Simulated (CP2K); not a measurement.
# C5H11NO (pivalamide): PM3

What is the vertical ionisation energy of C5H11NO (pivalamide) at PM3? 

The results are computed with CP2K 2026.2.

3 further runs of the same task are left out: 1 that didn't finish, 2 set aside as unsound or not needed.

## Step 1: The system as given

C5H11NO: 18 atoms, total charge 0, spin state singlet. SMILES: `CC(C)(C)C(N)=O`. Geometry: relaxed at GFN2-xTB. This is one conformer, not always the lowest.

Some bond lengths: C1–C2 1.533 Å, C2–C3 1.530 Å, C2–C4 1.533 Å, C2–C5 1.535 Å, C5–N6 1.355 Å, C5–O7 1.209 Å, C1–H8 1.088 Å, C1–H9 1.088 Å, C1–H10 1.088 Å, C3–H11 1.086 Å, C3–H12 1.088 Å, C3–H13 1.086 Å, C4–H14 1.088 Å, C4–H15 1.088 Å, C4–H16 1.088 Å, N6–H17 1.003 Å. Some angles: C1–C2–C3 109.4°, C1–C2–C4 110.5°, C1–C2–C5 109.7°, C3–C2–C4 109.5°, C3–C2–C5 108.3°, C4–C2–C5 109.4°, C2–C5–N6 115.0°, C2–C5–O7 123.7°, N6–C5–O7 121.3°, C2–C1–H8 109.7°.

## Step 2: Energy and forces at PM3

Input file molecule.pdb:

```
HETATM    1 C    MOL A   1       0.920   0.707   0.998  1.00  0.00           C
HETATM    2 C    MOL A   1       0.192  -0.182  -0.017  1.00  0.00           C
HETATM    3 C    MOL A   1       1.215  -1.027  -0.778  1.00  0.00           C
HETATM    4 C    MOL A   1      -0.804  -1.104   0.695  1.00  0.00           C
HETATM    5 C    MOL A   1      -0.558   0.696  -1.029  1.00  0.00           C
HETATM    6 N    MOL A   1      -1.494   1.516  -0.493  1.00  0.00           N
HETATM    7 O    MOL A   1      -0.349   0.674  -2.220  1.00  0.00           O
HETATM    8 H    MOL A   1       1.517   0.088   1.665  1.00  0.00           H
HETATM    9 H    MOL A   1       1.584   1.399   0.485  1.00  0.00           H
HETATM   10 H    MOL A   1       0.225   1.283   1.605  1.00  0.00           H
HETATM   11 H    MOL A   1       0.714  -1.646  -1.517  1.00  0.00           H
HETATM   12 H    MOL A   1       1.763  -1.668  -0.091  1.00  0.00           H
HETATM   13 H    MOL A   1       1.918  -0.385  -1.301  1.00  0.00           H
HETATM   14 H    MOL A   1      -1.351  -1.700  -0.032  1.00  0.00           H
HETATM   15 H    MOL A   1      -0.269  -1.779   1.359  1.00  0.00           H
HETATM   16 H    MOL A   1      -1.522  -0.543   1.289  1.00  0.00           H
HETATM   17 H    MOL A   1      -1.684   1.556   0.491  1.00  0.00           H
HETATM   18 H    MOL A   1      -2.015   2.115  -1.110  1.00  0.00           H
END
```

Input file gas.inp:

```
&GLOBAL
    PROJECT gas
    RUN_TYPE ENERGY_FORCE
    PRINT_LEVEL MEDIUM
&END

&FORCE_EVAL
    METHOD QS
    &DFT
        CHARGE 0
        MULTIPLICITY 1
        &QS
            METHOD PM3
            EPS_DEFAULT 1.0E-10
            &SE
                &COULOMB
                    CUTOFF [angstrom] 50
                    RC_RANGE [angstrom] 0
                &END
                &EXCHANGE
                    CUTOFF [angstrom] 50
                    RC_RANGE [angstrom] 0
                &END
            &END
        &END
        &POISSON
            PERIODIC NONE
            POISSON_SOLVER ANALYTIC
        &END
        &SCF
            SCF_GUESS ATOMIC
            EPS_SCF 1.0E-06
            MAX_SCF 80
            ADDED_MOS 8
            &DIAGONALIZATION
                ALGORITHM STANDARD
            &END
            &MIXING
                METHOD DIRECT_P_MIXING
                ALPHA 0.4
            &END
        &END
        &PRINT
            &MOMENTS
                PERIODIC F
                REFERENCE COM
                MAX_MOMENT 1
            &END
            &MO ON
                ENERGIES T
                OCCUPATION_NUMBERS T
                NDIGITS 6
                &EACH
                    QS_SCF 0
                &END
                ADD_LAST NUMERIC
            &END
            &HIRSHFELD OFF
            &END
        &END
    &END
    &SUBSYS
        &CELL
            ABC [angstrom] 15.9 15.9 15.9
            PERIODIC NONE
        &END
        &TOPOLOGY
            COORD_FILE_NAME molecule.pdb
            COORD_FILE_FORMAT PDB
            CONN_FILE_FORMAT OFF
            &CENTER_COORDINATES
            &END
        &END
    &END
    &PRINT
        &FORCES ON
        &END
    &END
&END
```

Launch:

```bash
OMP_NUM_THREADS=1 cp2k.psmp gas.inp > gas.out
```

What it wrote:

```text
CP2K| version string:                                       CP2K version 2026.2
 CP2K| Input file name                                                   gas.inp

 GLOBAL| Basis set file name                                           BASIS_SET
 GLOBAL| Potential file name                                           POTENTIAL
 GLOBAL| Coordinate file name                                       molecule.pdb
 GLOBAL| Method name                                                        CP2K
 GLOBAL| Project name                                                        gas
 GLOBAL| Run type                                                   ENERGY_FORCE
 GLOBAL| FFT library                                                       FFTW3
 GLOBAL| Diagonalization library                                       ScaLAPACK
 GLOBAL| Global print level                                               MEDIUM
 GLOBAL| Total number of message passing processes                             1
 GLOBAL| Number of threads for this process                                    1
 GLOBAL| CPU model name                                                  UNKNOWN

 CELL| Volume [angstrom^3]:                                          4019.679000
 CELL| Vector a [angstrom]:      15.900     0.000     0.000   |a| =    15.900000
 CELL| Vector b [angstrom]:       0.000    15.900     0.000   |b| =    15.900000
 CELL| Vector c [angstrom]:       0.000     0.000    15.900   |c| =    15.900000
 CELL| Angle (b,c), alpha [degree]:                                    90.000000
 CELL| Angle (a,c), beta  [degree]:                                    90.000000
 CELL| Angle (a,b), gamma [degree]:                                    90.000000
 CELL| Numerically orthorhombic:                                             YES
 CELL| Periodicity                                                          NONE

                                   2008 - 2015

 SEMIEMPIRICAL|                             Coulomb Integral cutoff/taper values
 SEMIEMPIRICAL| Cutoff [a.u.]                                             94.486
 SEMIEMPIRICAL| Taper  [a.u.]                                             94.486
 SEMIEMPIRICAL| Range  [a.u.]                                              0.000

 SEMIEMPIRICAL|                            Exchange Integral cutoff/taper values
 SEMIEMPIRICAL| Cutoff [a.u.]                                             94.486
 SEMIEMPIRICAL| Taper  [a.u.]                                             94.486
 SEMIEMPIRICAL| Range  [a.u.]                                              0.000

 ATOMIC KIND INFORMATION

  1. Atomic kind: C                                     Number of atoms:       5

     Orbital Basis Set                                             Carbon_STO-6G

       Number of orbital shell sets:                                           2
       Number of orbital shells:                                               2
       Number of primitive Cartesian functions:                               12
       Number of Cartesian basis functions:                                    4
       Number of spherical basis functions:                                    4
       Norm type:                                                              2

     AE Potential information for                                         Carbon
       Gaussian exponent of the core charge distribution:               3.373250
       Electronic configuration (s p d ...):                       2   2   0   0

  2. Atomic kind: N                                     Number of atoms:       1

     Orbital Basis Set                                           Nitrogen_STO-6G

       Number of orbital shell sets:                                           2
       Number of orbital shells:                                               2
       Number of primitive Cartesian functions:                               12
       Number of Cartesian basis functions:                                    4
       Number of spherical basis functions:                                    4
       Norm type:                                                              2

     AE Potential information for                                       Nitrogen
       Gaussian exponent of the core charge distribution:               3.555556
       Electronic configuration (s p d ...):                       2   3   0   0

  3. Atomic kind: O                                     Number of atoms:       1

     Orbital Basis Set                                             Oxygen_STO-6G

       Number of orbital shell sets:                                           2
       Number of orbital shells:                                               2
       Number of primitive Cartesian functions:                               12
       Number of Cartesian basis functions:                                    4
       Number of spherical basis functions:                                    4
       Norm type:                                                              2

     AE Potential information for                                         Oxygen
       Gaussian exponent of the core charge distribution:               3.753049
       Electronic configuration (s p d ...):                       2   4   0   0

  4. Atomic kind: H                                     Number of atoms:      11

     Orbital Basis Set                                           Hydrogen_STO-6G

       Number of orbital shell sets:                                           1
       Number of orbital shells:                                               1
       Number of primitive Cartesian functions:                                6
       Number of Cartesian basis functions:                                    1
       Number of spherical basis functions:                                    1
       Norm type:                                                              2

     AE Potential information for                                       Hydrogen
       Gaussian exponent of the core charge distribution:              12.500000
       Electronic configuration (s p d ...):                       1   0   0   0

 MOLECULE KIND INFORMATION

 All atoms are their own molecule, skipping detailed information

 TOTAL NUMBERS AND MAXIMUM NUMBERS

  Total number of            - Atomic kinds:                                   4
                             - Atoms:                                         18
                             - Shell sets:                                    25
                             - Shells:                                        25
                             - Primitive Cartesian functions:                150
                             - Cartesian basis functions:                     39
                             - Spherical basis functions:                     39

  Maximum angular momentum of the orbital basis functions:                     1

 MODULE QUICKSTEP: ATOMIC COORDINATES IN ANGSTROM

   Atom Kind Element         X             Y             Z       Z(eff)     Mass
      1    1 C     6      8.918500      8.489000      9.225500   4.0000  12.0107
      2    1 C     6      8.190500      7.600000      8.210500   4.0000  12.0107
      3    1 C     6      9.213500      6.755000      7.449500   4.0000  12.0107
      4    1 C     6      7.194500      6.678000      8.922500   4.0000  12.0107
      5    1 C     6      7.440500      8.478000      7.198500   4.0000  12.0107
      6    2 N     7      6.504500      9.298000      7.734500   5.0000  14.0067
[... 10 lines of this table left out ...]
     17    4 H     1      6.314500      9.338000      8.718500   1.0000   1.0079
     18    4 H     1      5.983500      9.897000      7.117500   1.0000   1.0079

 SCF PARAMETERS         Density guess:                                    ATOMIC
                        --------------------------------------------------------
                        max_scf:                                              80
                        max_scf_history:                                       0
                        max_diis:                                              4
                        --------------------------------------------------------
                        eps_scf:                                        1.00E-06
                        eps_scf_history:                                0.00E+00
                        eps_diis:                                       1.00E-01
                        eps_eigval:                                     1.00E-05
                        --------------------------------------------------------
                        level_shift [a.u.]:                             0.000000
                        added MOs                                         8    0
                        --------------------------------------------------------
                        Mixing method:                           DIRECT_P_MIXING
                        --------------------------------------------------------
                        No outer SCF

 PW_GRID| Information for grid number                                          1
 PW_GRID| Cutoff [a.u.]                                                      1.0
 PW_GRID| spherical cutoff:                                                   NO
 PW_GRID|   Bounds   1             -7       7                Points:          15
 PW_GRID|   Bounds   2             -7       7                Points:          15
 PW_GRID|   Bounds   3             -7       7                Points:          15
 PW_GRID| Volume element (a.u.^3)   8.037         Volume (a.u.^3)     27126.1388
 PW_GRID| Grid span                                                    FULLSPACE

 POISSON| Solver                                                        ANALYTIC
 POISSON| Periodicity                                                       NONE

 Extrapolation method: initial_guess

 Number of electrons:                                                         42
 Number of occupied orbitals:                                                 21
 Number of molecular orbitals:                                                29

 Number of orbital functions:                                                 39
 Number of independent orbital functions:                                     39

 SCF WAVEFUNCTION OPTIMIZATION

  Step     Update method      Time    Convergence         Total energy    Change
  ------------------------------------------------------------------------------
     1 P_Mix/Diag. 0.40E+00    0.0     0.75898240       -32.6567962329 -3.27E+01
     2 P_Mix/Diag. 0.40E+00    0.0     0.47779493       -36.6044561840 -3.95E+00
     3 P_Mix/Diag. 0.40E+00    0.0     0.29354517       -39.5425768053 -2.94E+00
     4 P_Mix/Diag. 0.40E+00    0.0     0.17931084       -41.5169335213 -1.97E+00
     5 P_Mix/Diag. 0.40E+00    0.0     0.11011361       -42.7798605261 -1.26E+00
     6 P_Mix/Diag. 0.40E+00    0.0     0.07189118       -43.5667823880 -7.87E-01
     7 DIIS/Diag.  0.56E-02    0.0     0.07267874       -44.0499366006 -4.83E-01
     8 DIIS/Diag.  0.88E-03    0.0     0.00367812       -44.7931307146 -7.43E-01
     9 DIIS/Diag.  0.11E-02    0.0     0.03359963       -44.7931131266  1.76E-05
    10 DIIS/Diag.  0.65E-02    0.0     0.03009197       -44.7922016207  9.12E-04
    11 DIIS/Diag.  0.53E-03    0.0     0.00182441       -44.7931402689 -9.39E-04
    12 DIIS/Diag.  0.39E-04    0.0     0.00011629       -44.7931443742 -4.11E-06
    13 DIIS/Diag.  0.12E-04    0.0     0.00004028       -44.7931444119 -3.78E-08
    14 DIIS/Diag.  0.40E-05    0.0     0.00000933       -44.7931444159 -3.95E-09
    15 DIIS/Diag.  0.14E-05    0.0     0.00000353       -44.7931444161 -2.50E-10
    16 DIIS/Diag.  0.34E-06    0.0     0.00000135       -44.7931444162 -3.18E-11
    17 DIIS/Diag.  0.11E-06    0.0     0.00000010       -44.7931444162 -3.25E-12

  *** SCF run converged in    17 steps ***

  Core-core repulsion energy [eV]:                           4388.82450981370675
  Core Hamiltonian energy [eV]:                             -1871.77525854622490
  Two-electron integral energy [eV]:                        -7471.86539623663793
  Electronic energy [eV]:                                   -5607.70795666454433

  Total energy [eV]:                                        -1218.88344685083712

  Atomic reference energy [eV]:                              1216.30033998306772
  Heat of formation [kcal/mol]:                               -59.56786419865248

 MO| EIGENVALUES AND OCCUPATION NUMBERS
 MO|
 MO|  Index      Eigenvalue [a.u.]        Eigenvalue [eV]             Occupation
 MO|      1              -1.497731             -40.755337               2.000000
 MO|      2              -1.308720             -35.612071               2.000000
 MO|      3              -1.122443             -30.543228               2.000000
 MO|      4              -1.020853             -27.778830               2.000000
 MO|      5              -0.993778             -27.042074               2.000000
 MO|      6              -0.817214             -22.237534               2.000000
[... 21 lines of this table left out ...]
 MO|     28               0.148973               4.053758               0.000000
 MO|     29               0.153010               4.163601               0.000000
 MO| Sum:                                                              42.000000
 MO| E(Fermi):           -0.360241 a.u.         -9.802648 eV
 MO| Band gap:            0.416945 a.u.         11.345653 eV

 POPULATION ANALYSIS

  # Atom   Element   Kind        Atomic population                    Net charge
       1      C         1                 4.106460                     -0.106460
       2      C         1                 4.088324                     -0.088324
       3      C         1                 4.100811                     -0.100811
       4      C         1                 4.106309                     -0.106309
       5      C         1                 3.771405                      0.228595
       6      N         2                 5.002703                     -0.002703
[... 10 lines of this table left out ...]
      17      H         4                 0.926227                      0.073773
      18      H         4                 0.931250                      0.068750
 # Total charge                          42.000000                      0.000000

 SE_DIPOLE| Dipole type                                             non-periodic
 SE_DIPOLE| Moment [a.u.]           0.38986892      -0.18002474      -1.32923536
 SE_DIPOLE| Moment [Debye]          0.99094786      -0.45757721      -3.37857896
 SE_DIPOLE| Derivative [a.u.]       0.00000000       0.00000000       0.00000000

 ENERGY| Total FORCE_EVAL ( QS ) energy [hartree]            -44.793144416180141

 FORCES| Atomic forces [hartree/bohr]
 FORCES|   Atom     x               y               z               |f|
 FORCES|      1 -4.23548049E-03 -8.84076697E-03 -8.27046506E-03   1.28257182E-02
 FORCES|      2  4.21155567E-03 -4.07309845E-03  2.14300206E-03   6.23857275E-03
 FORCES|      3 -6.03563613E-03  4.02777954E-03  8.88639876E-03   1.14725758E-02
 FORCES|      4  9.43603370E-03  5.92089025E-03 -6.03770147E-03   1.26708134E-02
 FORCES|      5  2.58394412E-02 -2.91629825E-02  2.96627451E-02   4.89697326E-02
 FORCES|      6 -4.08371619E-02  3.91133253E-02  5.05265906E-04   5.65489284E-02
[... 11 lines of this table left out ...]
 FORCES|     18  3.15143355E-03 -4.59259636E-03  1.05354902E-02   1.19172156E-02
 FORCES| Sum    -2.34187669E-16  3.19189120E-16 -3.17801341E-15
 FORCES| Total atomic force                                       3.20257627E-15

 MEMORY| Estimated peak process memory [MiB]                                 138

 -------------------------------------------------------------------------------
 ----                             MULTIGRID INFO                            ----
 -------------------------------------------------------------------------------
 total grid count     :          1806              cutoff [a.u.]            1.00

 -------------------------------------------------------------------------------
 -                                                                             -
 -                                T I M I N G                                  -
 -                                                                             -
 -------------------------------------------------------------------------------
 SUBROUTINE                       CALLS  ASD         SELF TIME        TOTAL TIME
                                MAXIMUM       AVERAGE  MAXIMUM  AVERAGE  MAXIMUM
 CP2K                                 1  1.0    0.004    0.004    0.072    0.072
 qs_forces                            1  2.0    0.000    0.000    0.059    0.059
 qs_energies                          1  3.0    0.000    0.000    0.053    0.053
 scf_env_do_scf                       1  4.0    0.000    0.000    0.050    0.050
 scf_env_do_scf_inner_loop           17  5.0    0.001    0.001    0.050    0.050
 qs_scf_new_mos                      17  6.0    0.000    0.000    0.033    0.033
 calculate_dm_sparse                 17  7.0    0.000    0.000    0.018    0.018
 cp_dbcsr_plus_fm_fm_t               17  8.0    0.000    0.000    0.018    0.018
 rebuild_ks_matrix                   18  6.8    0.000    0.000    0.015    0.015
 build_se_fock_matrix                18  7.8    0.000    0.000    0.015    0.015
 dbcsr_multiply_generic              17  9.0    0.001    0.001    0.014    0.014
 qs_ks_update_qs_env                 17  6.0    0.000    0.000    0.014    0.014
 build_fock_matrix_coulomb           18  8.8    0.005    0.005    0.010    0.010
 make_m2s                            34 10.0    0.000    0.000    0.006    0.006
 eigensolver_simple                  17  7.0    0.001    0.001    0.006    0.006
 -------------------------------------------------------------------------------

 -------------------------------------------------------------------------------
```

Run time: 0.46 s. Hardware: 1 thread of Arm Neoverse N1, shared host; peak memory 0.14 GiB.

(Continued in part 2 of 2.)
